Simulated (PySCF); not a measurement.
# GeSiH5O2F (SMILES [OH][GeH2][SiH](O)F) at 4 levels

We compute a comparison of 4 runs (HF/def2-SVP, TPSSh/6-31G, PBE0/def2-SVP, MP2/def2-SVP) of GeSiH5O2F. 

The calculation is run with PySCF 2.14.0.

1 further run of the same task is left out (set aside as unsound or not needed).

## Step 1: The structure to begin with

GeSiH5O2F has 10 atoms, charge 0, and is taken as a singlet. As SMILES, `[OH][GeH2][SiH](O)F`. Geometry: relaxed at PBE0-D4/def2-TZVP. This is one conformer, not always the lowest.

Bond lengths: O1–Ge2 1.791 Å, Ge2–Si3 2.381 Å, Si3–O4 1.633 Å, Si3–F5 1.602 Å, O1–H6 0.959 Å, Ge2–H7 1.544 Å, Ge2–H8 1.545 Å, Si3–H9 1.485 Å, O4–H10 0.959 Å. Some angles: O1–Ge2–Si3 103.2°, Ge2–Si3–O4 107.1°, Ge2–Si3–F5 108.1°, O4–Si3–F5 110.3°, O1–Ge2–H7 109.7°, O1–Ge2–H8 109.1°, Si3–Ge2–H7 113.4°, Si3–Ge2–H8 112.8°, Ge2–O1–H6 112.7°, Ge2–Si3–H9 114.5°.

## Step 2: Energy and forces at HF/def2-SVP (run 1)

Input file calc.py:

```python
import pyscf.grad
from pyscf import gto, scf

system = gto.Mole()
system.atom = '''
O       -2.084500       0.702700      -0.045000
Ge      -0.539700       0.594800      -0.944900
Si       0.985200      -0.231500       0.686800
O        0.718600      -1.836700       0.821900
F        2.473800       0.042500       0.161100
H       -2.812800       0.999900      -0.594300
H       -0.708300      -0.345700      -2.157100
H       -0.157300       1.998400      -1.464800
H        0.894600       0.437400       2.009700
H        1.055600      -2.301000       1.589900
'''
system.verbose = 4
system.basis = 'def2-svp'
system.max_memory = 1860
system.charge = 0
system.build()

hf = scf.RHF(system)
hf.conv_tol = 1e-10
hf.kernel()
if not hf.converged:
    hf = hf.newton().run(hf.mo_coeff, hf.mo_occ)

energy = hf.e_tot
print('E = %.10f Eh' % energy)
grad = hf.Gradients().kernel()
hf.analyze()
```

On the command line:

```sh
OMP_NUM_THREADS=1 python calc.py
```

Log:

```text
PySCF version 2.14.0

[... 82 lines left out ...]
One-electron Energy =                -4584.662116000947208
[... 16 lines left out ...]
MO #12  energy= -5.17504247430466  occ= 2
[... 14 lines left out ...]
MO #27  energy= -0.732818237418209 occ= 2
[... 14 lines left out ...]
MO #42  energy= 0.199153543485388  occ= 0
[... 14 lines left out ...]
MO #57  energy= 0.649859034468141  occ= 0
[... 14 lines left out ...]
MO #72  energy= 1.31434791298075   occ= 0
[... 14 lines left out ...]
MO #87  energy= 1.88667366301049   occ= 0
[... 14 lines left out ...]
MO #102 energy= 3.04555007846131   occ= 0
[... 14 lines left out ...]
MO #117 energy= 4.13099533190541   occ= 0
[... 130 lines left out ...]
Dipole moment(X, Y, Z, Debye): -0.49465, -0.12296,  0.25970
```

It took 40 s on 1 thread of Intel Xeon at 2.50GHz (Skylake/Cascade Lake), shared host; peak memory 0.3 GiB.

## Step 3: Energy and forces at TPSSh/6-31G (run 2)

Input file run.py:

```python
# [OH][GeH2][SiH](O)F
import pyscf.grad
from pyscf import gto, dft

molecule = gto.Mole()
molecule.atom = [
    ('O', (-2.084500, 0.702700, -0.045000)),
    ('Ge', (-0.539700, 0.594800, -0.944900)),
    ('Si', (0.985200, -0.231500, 0.686800)),
    ('O', (0.718600, -1.836700, 0.821900)),
    ('F', (2.473800, 0.042500, 0.161100)),
    ('H', (-2.812800, 0.999900, -0.594300)),
    ('H', (-0.708300, -0.345700, -2.157100)),
    ('H', (-0.157300, 1.998400, -1.464800)),
    ('H', (0.894600, 0.437400, 2.009700)),
    ('H', (1.055600, -2.301000, 1.589900)),
]
molecule.verbose = 3
molecule.max_memory = 1860
molecule.basis = '6-31g'
molecule.build()

mf = dft.RKS(molecule)
mf.xc = 'tpssh'
mf.conv_tol = 1e-10
mf.grids.level = 5
mf.kernel()
if not mf.converged:
    mf = mf.newton().run(mf.mo_coeff, mf.mo_occ)

e_final = mf.e_tot
print('E = %.10f Eh' % e_final)
grad = mf.Gradients().kernel()
mf.analyze()
```

On the command line:

```sh
OMP_NUM_THREADS=1 python run.py
```

Log:

```text
converged SCF energy = -2619.36789785498
[... 14 lines left out ...]
MO #5   energy= -44.0546373635342  occ= 2
[... 8 lines left out ...]
MO #14  energy= -4.30413416499224  occ= 2
[... 8 lines left out ...]
MO #23  energy= -1.11587509171417  occ= 2
[... 8 lines left out ...]
MO #32  energy= -0.381577451356474 occ= 2
[... 8 lines left out ...]
MO #41  energy= 0.0242313043493239 occ= 0
[... 8 lines left out ...]
MO #50  energy= 0.209418490894574  occ= 0
[... 8 lines left out ...]
MO #59  energy= 0.936196931960259  occ= 0
[... 8 lines left out ...]
MO #68  energy= 1.32934095335967   occ= 0
[... 8 lines left out ...]
MO #77  energy= 2.98811587621165   occ= 0
[... 11 lines left out ...]
Dipole moment(X, Y, Z, Debye): -0.72642,  0.26463,  0.23786
```

Wall time 1.8 min (1 thread of Intel Xeon at 2.50GHz (Skylake/Cascade Lake), shared host); peak memory 0.77 GiB.

Run 3 isn't shown in full; the table further down has it.

## Step 4: Energy and gradient at MP2/def2-SVP (run 4)

Input file run.py:

```python
from pyscf import gto, scf, mp

mol = gto.Mole()
mol.atom = '''
O     -3.939134     1.327911    -0.085038
Ge    -1.019885     1.124009    -1.785602
Si     1.861758    -0.437472     1.297864
O      1.357957    -3.470860     1.553166
F      4.674804     0.080313     0.304435
H     -5.315422     1.889537    -1.123064
H     -1.338493    -0.653278    -4.076328
H     -0.297254     3.776429    -2.768071
H      1.690549     0.826566     3.797783
H      1.994795    -4.348260     3.004476
'''
mol.charge = 0
mol.unit = 'bohr'
mol.spin = 0
mol.max_memory = 1860
mol.basis = 'def2-svp'
mol.verbose = 3
mol.build()

calc0 = scf.RHF(mol)
calc0.conv_tol = 1e-10
calc0.kernel()
if not calc0.converged:
    calc0 = calc0.newton().run(calc0.mo_coeff, calc0.mo_occ)

pt = mp.MP2(calc0, frozen=17).run()
e_final = pt.e_tot
print(f'total energy: {e_final:.8f} hartree')
grad = pt.nuc_grad_method().kernel()
calc0.analyze()
```

On the command line:

```sh
OMP_NUM_THREADS=1 python run.py
```

Log:

```text
converged SCF energy = -2615.94121246569
[... 16 lines left out ...]
MO #5   energy= -46.2383819941993  occ= 2
[... 13 lines left out ...]
MO #19  energy= -1.64873308356403  occ= 2
[... 13 lines left out ...]
MO #33  energy= -0.547302596182567 occ= 2
[... 13 lines left out ...]
MO #47  energy= 0.306367101490206  occ= 0
[... 13 lines left out ...]
MO #61  energy= 0.766438074849681  occ= 0
[... 13 lines left out ...]
MO #75  energy= 1.39559194205872   occ= 0
[... 13 lines left out ...]
MO #89  energy= 1.92133807568039   occ= 0
[... 13 lines left out ...]
MO #103 energy= 3.06062568900613   occ= 0
[... 13 lines left out ...]
MO #117 energy= 4.13099542976654   occ= 0
[... 11 lines left out ...]
Dipole moment(X, Y, Z, Debye): -0.49465, -0.12296,  0.25971
```

Run time: 83 s. Hardware: 1 thread of Intel Xeon at 2.50GHz (Skylake/Cascade Lake), shared host; peak memory 1.7 GiB.

## Step 5: Overview of the runs

| run | level | integration grid | frozen core orbitals | energy (Eh) | dipole moment (D) of the reference | HOMO energy (eV) | LUMO energy (eV) | wall time |
| --- | --- | --- | --- | --- | --- | --- | --- | --- |
| 1 | HF/def2-SVP | – | – | -2615.941212 | 0.57 | -11.13 | 3.02 | 40 s |
| 2 | TPSSh/6-31G | 5 | – | -2619.367898 | 0.81 | -7.37 | -0.84 | 1.8 min |
| 3 | PBE0/def2-SVP | 5 | – | -2618.718824 | 0.67 | -8.09 | -0.21 | 1.8 min |
| 4 | MP2/def2-SVP | – | 17 | -2616.823906 | 0.57 | -11.13 | 3.02 | 83 s |

## Step 6: Outcome

| quantity | value |
| --- | --- |
| run 4: total energy | -2616.82391 Eh |
| run 4: dipole moment (Hartree–Fock density) | 0.57 D |
| run 4: HOMO energy (Hartree–Fock orbitals) | -11.13 eV |
| run 4: LUMO energy (Hartree–Fock orbitals) | 3.02 eV |
| run 4: HOMO–LUMO gap (Hartree–Fock orbitals) | 14.15 eV |
| run 4: correlation energy (17 core orbitals frozen) | -882.7 mEh |
| run 4: largest force on an atom | 1.179 eV/Å |

In words: Over runs 1, 2, 3 the dipole moment (its size) runs from 0.57 D (HF/def2-SVP) to 0.81 D (TPSSh/6-31G). The two ends differ in method and basis. Over runs 1, 2, 3 the HOMO–LUMO gap runs from 6.53 eV (TPSSh/6-31G) to 14.15 eV (HF/def2-SVP). Totals of different functionals can't be ranked against each other. All runs together took 5.7 min, the longest 1.8 min.
